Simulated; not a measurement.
# HgRu3: one candidate structure, part 2 of 3

Aim: relax HgRu3 from this start, Ni3Sn (D0_19) type (P6_3/mmc, No. 194), and see where it ends.

DFT PBE, scalar-relativistic, plane waves, PAW. The steps go on from the part before.

### Step 3. Coarse relaxation

input.yaml

```yaml
crystal:
  lattice:
    - [5.7154945897, 0.0, 0.0]
    - [-2.8577472949, 4.9497635099, 0.0]
    - [0.0, 0.0, 4.5875662651]
  atoms:
    - { symbol: Hg, position: [0.3333333333, 0.6666666667, 0.25] }
    - { symbol: Hg, position: [0.6666666667, 0.3333333333, 0.75] }
    - { symbol: Ru, position: [0.833, 0.666, 0.25] }
    - { symbol: Ru, position: [0.167, 0.833, 0.75] }
    - { symbol: Ru, position: [0.334, 0.167, 0.25] }
    - { symbol: Ru, position: [0.167, 0.334, 0.75] }
    - { symbol: Ru, position: [0.833, 0.167, 0.25] }
    - { symbol: Ru, position: [0.666, 0.833, 0.75] }
basis:
  ecutwfc: 420
kpoints:
  mp_grid: { grid: [6, 6, 4] }
hamiltonian:
  xc: pbe
scf:
  occupations: { method: gaussian, width: 0.1 }
  lower_state_search: "off"
output:
  forces: true
  stress: true
  eigenvalues: true
relax:
  adjacent_minimum: "off"
  f_tol: 0.04
  max_steps: 70
  cell: { stress_tol: 0.4 }
```

Launch:

```bash
> dft run input.yaml --threads 1 --pin off --max-ram 2560MiB --backend cpu --events-out ev --progress --plain --runs-dir out
```

The log of the run:

```text
Warning: RAYON_NUM_THREADS=1 ignored (pool sized by the plan → 1); use --threads N
Engine: dft, x86_64-unknown-linux-gnu
Pseudopotentials: kind: paw
Pseudopotential: Hg, paw, valence charge 20, recommended cutoff 420 eV (normal), Hg.paw
Pseudopotential: Ru, paw, valence charge 16, recommended cutoff 420 eV (normal), Ru.paw
Functional definition: PBE
  parameter kappa = 0.804
  parameter beta = 0.06672455060314922
  exchange = pbe_x(kappa = kappa, mu = beta*pi^2/3)
  correlation = pbe_c(beta = beta)
Crystal: 8 atoms, lattice volume = 129.784 Å³
Basis set: ecut = 420 eV, 2583 PW (Γ), exchange–correlation on 80×80×64 points (8 copies of the dense FFT grid, shifted against one another)
Bands: 82, of which v1, the nominal top of the filled ones, is band 68 counted from 1 (67 counted from 0)
Symmetry: 24 space group operations
Space group: P63/mmc (ITA 194), of the structure as read, at distance tolerance 5.1e-5 Å
k-points: 21 of 144
Non-local potential: Hg, projectors of the file, l = 0: 3, l = 1: 2, l = 2: 2, l = 3: 1
Non-local potential: Ru, projectors of the file, l = 0: 3, l = 1: 2, l = 2: 2, l = 3: 1
PAW form: soft (Blöchl's): semilocal exchange-correlation on the pseudo side does not see the compensation charge
PAW one-centre angular grid: Hg, 590 points (default); XC on 64 Gauss nodes
PAW one-centre angular grid: Ru, 590 points (default); XC on 64 Gauss nodes
Initial density: superposition of atomic densities (neutral atoms: chi_scale 0, normalization atom), corrected by the library's trained network
Initial wavefunctions: pseudopotential atomic-orbital guess
Functional: x = pbe(κ = 0.804, μ = 0.2195149727645171), c = pbe(β = 0.06672455060314922)
SCF iter   1: F=—  HF=-62893.822552 eV  |F-HF|=—  |Δ(HF+E_count)|=         —  Δρ=1.36e-2  dr2=7.29e-2  ethr=1.77e-3  ⟨swp⟩=4.9  Hψ=5068  notcnv=0  defer=11
preconditioner: auto → Kerker (q_TF=auto, 2.750 Å⁻¹)  [metal: Δε(μ)=0.030 eV  Ē_g=6.410 eV  σ=0.100 eV  W_gap=0.17  n_scr=46 (ndim 8)  ℏωp=27.7 eV  f_vac=0.000  D(μ)=17.85/eV (n_scr^D=276)]
SCF iter   2: F=—  HF=-62893.821300 eV  |F-HF|=—  |Δ(HF+E_count)|=   1.25e-3  Δρ=5.34e-3  dr2=1.19e-2  ethr=5.36e-5  ⟨swp⟩=2.3  Hψ=3063  notcnv=0  defer=13
SCF iter   3: F=—  HF=-62893.821969 eV  |F-HF|=—  |Δ(HF+E_count)|=   6.69e-4  Δρ=1.26e-3  dr2=7.89e-4  ethr=8.74e-6  ⟨swp⟩=1.5  Hψ=2004  notcnv=0  defer=13
SCF iter   4: F=—  HF=-62893.822211 eV  |F-HF|=—  |Δ(HF+E_count)|=   2.42e-4  Δρ=1.74e-4  dr2=3.01e-5  ethr=5.80e-7  ⟨swp⟩=2.3  Hψ=2585  notcnv=0  defer=13
SCF iter   5: F=—  HF=-62893.822320 eV  |F-HF|=—  |Δ(HF+E_count)|=   1.09e-4  Δρ=5.43e-5  dr2=1.85e-6  ethr=2.21e-8  ⟨swp⟩=2.4  Hψ=2690  notcnv=0  defer=13
SCF iter   6: F=-62893.822320 eV  HF=-62893.822320 eV  |F-HF|=7.69e-9  |Δ(HF+E_count)|=   3.75e-8  Δρ=9.09e-6  dr2=8.09e-8  ethr=7.35e-11  ⟨swp⟩=7.2  Hψ=7629  notcnv=0
SCF 1 converged in 6 iterations: F = -62893.822320 eV  dr2 = 8.09e-8
relax step   1: F+E_penalty+E_count = -62893.82232025 eV  Δ(F+E_penalty+E_count) = +0.000e0 eV  max|allowed force component| = 2.139e-1 eV/Å  Δτ_max = 0.0000 Å  P = -10.564 GPa  Ω = 129.784 Å³  (6 SCF iters, dr2 threshold 1.00e-7 eV, accepted)
Crystal: 8 atoms, lattice volume = 112.894 Å³
Basis set: ecut = 420 eV, 2217 PW (Γ), exchange–correlation on 80×80×64 points (8 copies of the dense FFT grid, shifted against one another)
Initial density: handed on by an earlier stage of this run
Initial wavefunctions: those handed on with the density
iter 1 solved again at ethr=1.35e-4 eV; its pass at ethr=3.10e-3 eV (dr2=1.83e-1 eV) is discarded
SCF iter   1: F=—  HF=-62893.448820 eV  |F-HF|=—  |Δ(HF+E_count)|=         —  Δρ=1.15e-2  dr2=1.87e-1  ethr=1.35e-4  ⟨swp⟩=1.3  Hψ=7656  notcnv=0
preconditioner: auto → Kerker (q_TF=auto, 2.814 Å⁻¹)  [metal: Δε(μ)=0.008 eV  Ē_g=7.381 eV  σ=0.100 eV  W_gap=0.05  n_scr=44 (ndim 8)  ℏωp=29.7 eV  f_vac=0.000  D(μ)=17.91/eV (n_scr^D=282)]
SCF iter   2: F=—  HF=-62893.415291 eV  |F-HF|=—  |Δ(HF+E_count)|=   3.35e-2  Δρ=6.35e-3  dr2=6.50e-2  ethr=1.35e-4  ⟨swp⟩=1.2  Hψ=1732  notcnv=0
SCF iter   3: F=—  HF=-62893.400870 eV  |F-HF|=—  |Δ(HF+E_count)|=   1.44e-2  Δρ=1.32e-3  dr2=3.67e-3  ethr=4.78e-5  ⟨swp⟩=2.0  Hψ=2320  notcnv=0
SCF iter   4: F=—  HF=-62893.400149 eV  |F-HF|=—  |Δ(HF+E_count)|=   7.21e-4  Δρ=2.70e-4  dr2=9.34e-5  ethr=2.70e-6  ⟨swp⟩=2.0  Hψ=2407  notcnv=0
SCF iter   5: F=—  HF=-62893.400164 eV  |F-HF|=—  |Δ(HF+E_count)|=   1.46e-5  Δρ=7.59e-5  dr2=9.33e-6  ethr=6.87e-8  ⟨swp⟩=2.0  Hψ=3040  notcnv=0
SCF iter   6: F=-62893.400162 eV  HF=-62893.400162 eV  |F-HF|=2.19e-7  |Δ(HF+E_count)|=   1.44e-6  Δρ=2.02e-5  dr2=4.72e-7  ethr=5.88e-10  ⟨swp⟩=6.7  Hψ=7103  notcnv=0
SCF 2 converged in 6 iterations: F = -62893.400162 eV  dr2 = 4.72e-7
relax step   2: F+E_penalty+E_count = -62893.40016190 eV  Δ(F+E_penalty+E_count) = +4.222e-1 eV  max|allowed force component| = 1.737e-1 eV/Å  Δτ_max = 0.0259 Å  P = +23.806 GPa  Ω = 112.894 Å³  energy of the carried Pulay correction = +6.361e-3 eV  (6 SCF iters, dr2 threshold 8.00e-7 eV, rejected (line search))
Crystal: 8 atoms, lattice volume = 124.033 Å³
Basis set: ecut = 420 eV, 2403 PW (Γ), exchange–correlation on 80×80×64 points (8 copies of the dense FFT grid, shifted against one another)
iter 1 solved again at ethr=7.02e-5 eV; its pass at ethr=3.10e-3 eV (dr2=9.55e-2 eV) is discarded
SCF iter   1: F=—  HF=-62894.097955 eV  |F-HF|=—  |Δ(HF+E_count)|=         —  Δρ=7.46e-3  dr2=9.76e-2  ethr=7.02e-5  ⟨swp⟩=2.0  Hψ=6981  notcnv=0
preconditioner: auto → Kerker (q_TF=auto, 2.771 Å⁻¹)  [metal: Δε(μ)=0.014 eV  Ē_g=6.752 eV  σ=0.100 eV  W_gap=0.08  n_scr=44 (ndim 8)  ℏωp=28.3 eV  f_vac=0.000  D(μ)=18.27/eV (n_scr^D=282)]
SCF iter   2: F=—  HF=-62894.081480 eV  |F-HF|=—  |Δ(HF+E_count)|=   1.65e-2  Δρ=4.27e-3  dr2=3.59e-2  ethr=7.02e-5  ⟨swp⟩=1.1  Hψ=1726  notcnv=0
SCF iter   3: F=—  HF=-62894.073961 eV  |F-HF|=—  |Δ(HF+E_count)|=   7.52e-3  Δρ=9.54e-4  dr2=1.72e-3  ethr=2.64e-5  ⟨swp⟩=2.0  Hψ=2361  notcnv=0
SCF iter   4: F=—  HF=-62894.073652 eV  |F-HF|=—  |Δ(HF+E_count)|=   3.09e-4  Δρ=1.96e-4  dr2=8.15e-5  ethr=1.27e-6  ⟨swp⟩=2.2  Hψ=2640  notcnv=0
SCF iter   5: F=—  HF=-62894.073724 eV  |F-HF|=—  |Δ(HF+E_count)|=   7.22e-5  Δρ=8.74e-5  dr2=7.39e-6  ethr=6.00e-8  ⟨swp⟩=2.0  Hψ=2210  notcnv=0
SCF iter   6: F=—  HF=-62894.073716 eV  |F-HF|=—  |Δ(HF+E_count)|=   7.56e-6  Δρ=2.02e-5  dr2=4.61e-7  ethr=5.43e-9  ⟨swp⟩=2.1  Hψ=2291  notcnv=0
SCF iter   7: F=—  HF=-62894.073716 eV  |F-HF|=—  |Δ(HF+E_count)|=   2.87e-8  Δρ=3.96e-6  dr2=1.16e-8  ethr=3.39e-10  ⟨swp⟩=2.0  Hψ=2914  notcnv=0
SCF iter   8: F=-62894.073716 eV  HF=-62894.073716 eV  |F-HF|=5.82e-11  |Δ(HF+E_count)|=   1.79e-9  Δρ=1.04e-6  dr2=1.03e-9  ethr=3.76e-12  ⟨swp⟩=6.6  Hψ=5600  notcnv=0
SCF 3 converged in 8 iterations: F = -62894.073716 eV  dr2 = 1.03e-9
relax step   3: F+E_penalty+E_count = -62894.07371634 eV  Δ(F+E_penalty+E_count) = -2.514e-1 eV  max|allowed force component| = 1.256e-1 eV/Å  Δτ_max = 0.0119 Å  P = -1.948 GPa  Ω = 124.033 Å³  energy of the carried Pulay correction = +2.070e-3 eV  (8 SCF iters, accepted)
[... 12 lines left out ...]
relax step   4: F+E_penalty+E_count = -62894.08884954 eV  Δ(F+E_penalty+E_count) = -1.513e-2 eV  max|allowed force component| = 5.018e-2 eV/Å  Δτ_max = 0.0085 Å  P = +0.602 GPa  Ω = 122.654 Å³  energy of the carried Pulay correction = +2.581e-3 eV  (6 SCF iters, dr2 threshold 8.00e-7 eV, accepted)
[... 12 lines left out ...]
relax step   5: F+E_penalty+E_count = -62894.09568098 eV  Δ(F+E_penalty+E_count) = -6.831e-3 eV  max|allowed force component| = 6.477e-3 eV/Å  Δτ_max = 0.0083 Å  P = +0.284 GPa  Ω = 122.929 Å³  energy of the carried Pulay correction = +2.479e-3 eV  (6 SCF iters, dr2 threshold 8.00e-7 eV, accepted)
Basis set: ecut = 420 eV, 2391 PW (Γ), exchange–correlation on 80×80×60 points (8 copies of the dense FFT grid, shifted against one another)
Initial wavefunctions: pseudopotential atomic-orbital guess (no wavefunctions were taken with the density)
iter 1 solved again at ethr=4.85e-8 eV; its pass at ethr=3.10e-3 eV (dr2=6.59e-5 eV) is discarded
SCF iter   1: F=—  HF=-62894.092527 eV  |F-HF|=—  |Δ(HF+E_count)|=         —  Δρ=1.85e-4  dr2=6.92e-6  ethr=4.85e-8  ⟨swp⟩=3.0  Hψ=10163  notcnv=0
preconditioner: auto → Kerker (q_TF=auto, 2.775 Å⁻¹)  [metal: Δε(μ)=0.017 eV  Ē_g=6.779 eV  σ=0.100 eV  W_gap=0.10  n_scr=44 (ndim 8)  ℏωp=28.4 eV  f_vac=0.000  D(μ)=15.94/eV (n_scr^D=264)]
SCF iter   2: F=—  HF=-62894.092503 eV  |F-HF|=—  |Δ(HF+E_count)|=   2.39e-5  Δρ=9.49e-5  dr2=1.66e-6  ethr=5.09e-9  ⟨swp⟩=2.0  Hψ=3085  notcnv=0
SCF iter   3: F=—  HF=-62894.092504 eV  |F-HF|=—  |Δ(HF+E_count)|=   9.09e-7  Δρ=1.04e-5  dr2=2.98e-8  ethr=1.22e-9  ⟨swp⟩=2.3  Hψ=3313  notcnv=0
iter 4 did not close the SCF: its close was put off for the readings that it lacked (scf_convergence_deferred on its scf_iter line)
SCF iter   4: F=-62894.092504 eV  HF=-62894.092504 eV  |F-HF|=2.62e-10  |Δ(HF+E_count)|=   1.49e-8  Δρ=9.32e-7  dr2=7.01e-10  ethr=2.19e-11  ⟨swp⟩=2.0  Hψ=2385  notcnv=0
iter 5 did not close the SCF: its close was put off for the readings that it lacked (scf_convergence_deferred on its scf_iter line)
SCF iter   5: F=-62894.092504 eV  HF=-62894.092504 eV  |F-HF|=7.28e-11  |Δ(HF+E_count)|=  8.73e-11  Δρ=2.87e-7  dr2=1.36e-10  ethr=1.00e-12  ⟨swp⟩=2.0  Hψ=1811  notcnv=0
SCF iter   6: F=-62894.092504 eV  HF=-62894.092504 eV  |F-HF|=2.91e-11  |Δ(HF+E_count)|=    0.00e0  Δρ=5.42e-8  dr2=6.80e-12  ethr=1.00e-12  ⟨swp⟩=2.0  Hψ=4833  notcnv=0
SCF 6 converged in 6 iterations: F = -62894.092504 eV  dr2 = 6.80e-12
relax step   6: F+E_penalty+E_count = -62894.09250406 eV  Δ(F+E_penalty+E_count) = +3.177e-3 eV  max|allowed force component| = 6.437e-3 eV/Å  Δτ_max = 0.0000 Å  P = +0.308 GPa  Ω = 122.929 Å³  stress off target by 3.93e-1 GPa  SCF on the basis re-selected at this cell (its energy is not comparable with the rows above)  (6 SCF iters)
basis re-selected at this cell: Δ(F+E_penalty+E_count) = +3.177e-3 eV, ΔP = +0.024 GPa vs the last step (what re-selecting the basis moved, of the pressure what is left beyond the Pulay correction that the steps carried, after the strain that the cell walked since its last selection, with what the two solves' SCF thresholds leave and, on support functions, any second-order correction that the steps lacked; it is no measure of the basis error at this ecutwfc). The dense FFT grid was sized anew with the basis: this SCF ran on 40×40×30 points, the steps before it on 40×40×32, so part of this shift can come from that change (see relax.cell in the input reference). This SCF's stress stands 3.93e-1 GPa from its target on what of the cell is left free (relax.cell.stress_tol is 4.00e-1 GPa) and its largest allowed force component is 6.44e-3 eV/Å (relax.f_tol is 4.00e-2 eV/Å): within both
SCF converged after 6 iterations
Free energy (F): -62894.092504 eV
Harris-Foulkes:  -62894.092504 eV  (|F-HF|=2.91e-11)
Internal energy: -62894.012783 eV  (E = F + TS)
E sigma→0 (E₀):  -62894.052643 eV
Entropy (-TS):   -0.079721 eV (-9.965 meV/atom)
Fermi energy:    21.461213 eV
--- Per-component energies (eV) ---
  E_band       = -1015.072886
  E_kinetic    = 4292.396632
  E_local      = -12096.595573  (includes V_loc(G=0)·N_el)
  E_nonlocal   = 2208.134895
  E_hartree    = 4374.423759
  E_xc         = -1582.582399
  E_vxc        = -1958.065671  (∫ρ·V_xc dr)
  E_paw        = -40652.468784  (= ΣΔE_a)
  E_vpaw       = -2209.791640  (= ΣTr[D̂ρ^β])
  E_aug_tail   = 0.000881  (compensation charges beyond the density's cutoff)
  E_ewald      = -19437.322194
  E_smearing   = -0.079721  (= −TS)
  E_closure    = 0.000000  (closes the sum)
  Σ components = -62894.092504   (vs F -62894.092504, Δ=0.00e0)
--- Forces (eV/Å), atoms counted from 1 ---
  atom   1  Hg    -0.00000000     0.00000000     0.00000000
  atom   2  Hg     0.00000000    -0.00000000     0.00000000
  atom   3  Ru    -0.00000000     0.00643716     0.00000000
  atom   4  Ru    -0.00557474     0.00321858     0.00000000
  atom   5  Ru    -0.00557474    -0.00321858     0.00000000
  atom   6  Ru     0.00000000    -0.00643716     0.00000000
  atom   7  Ru     0.00557474    -0.00321858     0.00000000
  atom   8  Ru     0.00557474     0.00321858     0.00000000
  max |Σ_I F_I| component: 2.17e-18 eV/Å
--- Stress (GPa, compression-positive) ---
        0.392733      -0.000000       0.000000
       -0.000000       0.392733       0.000000
        0.000000       0.000000       0.138397
  P = ⅓ Tr σ = 0.3080 GPa (3.080 kbar)
--- Band table (eV; the first three rows and the last of 21) ---
  k-point 0: bands = ["-93.9474", "-93.9474", "-51.2641", "-51.1947", "-51.1947", "-51.1718", "-51.1493", "-51.1493", "-42.4062", "-42.4053", "-42.3722", "-42.3722", "-42.3713", "-42.3713", "-21.5918", "-21.5118", "-21.4009", "-21.4009", "-21.3744", "-21.2562", "-21.2562", "-21.2434", "-21.2434", "-21.1262", "-21.1262", "-21.1106", "-21.0281", "-20.9974", "-20.9974", "-20.9584", "-20.9584", "-20.9016", "12.3405", "13.2819", "13.3184", "13.3184", "13.3868", "13.3868", "13.4793", "13.5828", "13.5828", "14.0282", "14.0282", "14.6808", "16.4825", "17.2785", "17.8164", "17.8164", "17.9124", "18.1492", "18.1492", "18.7738", "18.7764", "18.7764", "18.9813", "18.9813", "19.2500", "19.2905", "19.2905", "19.3382", "19.8233", "19.8233", "21.3751", "21.3751", "21.5927", "21.5927", "21.5992", "21.6822", "21.6822", "21.7908", "21.7908", "22.6146", "22.9795", "23.0982", "23.1832", "24.1821", "24.2403", "24.2403", "25.6954", "25.6954", "27.7694", "30.0089"]
  k-point 1: bands = ["-93.9474", "-93.9474", "-51.2507", "-51.1880", "-51.1880", "-51.1855", "-51.1560", "-51.1560", "-42.4059", "-42.4052", "-42.3722", "-42.3722", "-42.3715", "-42.3715", "-21.5559", "-21.5080", "-21.4473", "-21.4473", "-21.3497", "-21.3355", "-21.3355", "-21.1615", "-21.1615", "-21.0964", "-21.0852", "-21.0852", "-21.0804", "-20.9967", "-20.9967", "-20.9538", "-20.9538", "-20.9326", "12.8670", "13.1697", "13.1697", "13.3615", "13.3615", "13.3687", "13.6286", "13.8143", "13.8143", "13.9310", "13.9310", "14.4015", "16.4868", "17.3373", "17.6825", "18.0777", "18.0777", "18.2194", "18.2194", "18.2499", "18.2499", "18.3712", "18.6233", "18.6233", "19.2332", "19.9566", "20.0095", "20.0095", "20.9712", "20.9712", "21.1607", "21.1607", "21.1935", "21.2927", "21.2927", "21.4446", "21.4446", "21.9859", "21.9859", "22.1265", "22.5493", "22.7320", "22.9344", "23.4213", "23.4213", "24.0391", "25.1506", "25.1506", "27.6339", "28.2858"]
  k-point 2: bands = ["-93.9474", "-93.9474", "-51.2183", "-51.2183", "-51.1720", "-51.1720", "-51.1720", "-51.1720", "-42.4054", "-42.4054", "-42.3719", "-42.3719", "-42.3719", "-42.3719", "-21.5120", "-21.5120", "-21.4359", "-21.4359", "-21.4359", "-21.4359", "-21.2449", "-21.2449", "-21.0767", "-21.0767", "-21.0767", "-21.0767", "-21.0069", "-21.0069", "-20.9761", "-20.9761", "-20.9761", "-20.9761", "13.2361", "13.2361", "13.2361", "13.2361", "13.4896", "13.4896", "13.8696", "13.8696", "13.8696", "13.8696", "14.1042", "14.1042", "16.2100", "16.2100", "18.1962", "18.1962", "18.1962", "18.1962", "18.2993", "18.2993", "18.4084", "18.4084", "18.4084", "18.4084", "20.1923", "20.1923", "20.5003", "20.5003", "20.9259", "20.9259", "20.9259", "20.9259", "21.1289", "21.1289", "21.1289", "21.1289", "21.8047", "21.8047", "21.8047", "21.8047", "22.8246", "22.8246", "23.2574", "23.2574", "23.5294", "23.5294", "23.5294", "23.5294", "27.2416", "27.2416"]
  k-point 20: bands = ["-93.9474", "-93.9474", "-51.1995", "-51.1995", "-51.1909", "-51.1909", "-51.1720", "-51.1720", "-42.4053", "-42.4053", "-42.3717", "-42.3717", "-42.3717", "-42.3717", "-21.4286", "-21.4286", "-21.4132", "-21.4132", "-21.4103", "-21.4103", "-21.1896", "-21.1896", "-21.1772", "-21.1772", "-21.0654", "-21.0654", "-21.0615", "-21.0615", "-21.0222", "-21.0222", "-20.9843", "-20.9843", "13.5600", "13.5600", "13.5621", "13.5621", "13.7847", "13.7847", "13.8421", "13.8421", "13.9358", "13.9358", "15.1335", "15.1335", "16.7657", "16.7657", "17.3716", "17.3716", "17.9335", "17.9335", "18.2052", "18.2052", "18.2434", "18.2434", "18.5545", "18.5545", "18.7497", "18.7497", "19.2258", "19.2258", "19.7415", "19.7415", "20.1916", "20.1916", "21.0344", "21.0344", "21.2628", "21.2628", "21.7348", "21.7348", "21.7366", "21.7366", "22.3325", "22.3325", "22.4198", "22.4198", "22.8832", "22.8832", "27.5556", "27.5556", "29.0268", "29.0268"]
--- Relaxed structure (5 steps of the walk, 4 accepted, 1 SCFs on fresh bases) ---
  F+E_penalty+E_count = -62894.09250406 eV   max|allowed force component| = 6.437e-3 eV/Å   (the final SCF, on the basis selected at the relaxed cell)
  cell:  # Å, volume = 122.9286 Å³
    - [5.659609948265066, 2.8585452203220482e-11, 0.0]
    - [-2.829804974157289, 4.901365990694388, 0.0]
    - [0.0, 0.0, 4.431484781317219]
  atoms:
    - { symbol: Hg, position: [0.3333333333333333, 0.6666666666666667, 0.25] }
    - { symbol: Hg, position: [0.6666666666666667, 0.3333333333333333, 0.7499999999999999] }
    - { symbol: Ru, position: [0.8359001975217208, 0.6718003950434412, 0.25] }
    - { symbol: Ru, position: [0.16409980247827965, 0.835900197521721, 0.7499999999999999] }
    - { symbol: Ru, position: [0.32819960495655887, 0.16409980247827946, 0.25] }
    - { symbol: Ru, position: [0.16409980247827946, 0.32819960495655887, 0.7499999999999999] }
    - { symbol: Ru, position: [0.8359001975217206, 0.16409980247827943, 0.25] }
    - { symbol: Ru, position: [0.6718003950434412, 0.8359001975217205, 0.7499999999999999] }
```

Run time: 56 s. Hardware: 1 thread of Intel Xeon at 2.60GHz (Ice Lake), shared host; peak memory 0.57 GiB.

Relaxation path:

| step | E - E(step 1) (eV/cell) | largest force component (eV/Å) | pressure (GPa) | volume (Å³) |
| --- | --- | --- | --- | --- |
| 1 | 0.0000 | 0.2139 | -10.56 | 129.78 |
| 2 | 0.4222 | 0.1737 | 23.81 | 112.89 |
| 3 | -0.2514 | 0.1256 | -1.95 | 124.03 |
| 4 | -0.2665 | 0.0502 | 0.60 | 122.65 |
| 5 | -0.2734 | 0.0065 | 0.28 | 122.93 |
| 6 | -0.2702 | 0.0064 | 0.31 | 122.93 |

Step 1 is the start. Step 6 repeats the geometry before it on a plane-wave basis chosen anew for that cell, so its energy need not be comparable with the rows above. Step 2 was tried and not accepted.

|  | before | after | change |
| --- | --- | --- | --- |
| a (Å) | 5.715 | 5.660 | -1.0 % |
| b (Å) | 5.715 | 5.660 | -1.0 % |
| c (Å) | 4.588 | 4.431 | -3.4 % |
| volume (Å³/atom) | 16.22 | 15.37 | -5.3 % |
| shortest distance (Å) | 2.824 | 2.738 | -3.0 % |
| space group (0.01 Å) | P6_3/mmc | P6_3/mmc | same |

The run keeps the 24 symmetry operations of the start, so it could not have lowered the symmetry.

(Part 2 of 3 ends here.)
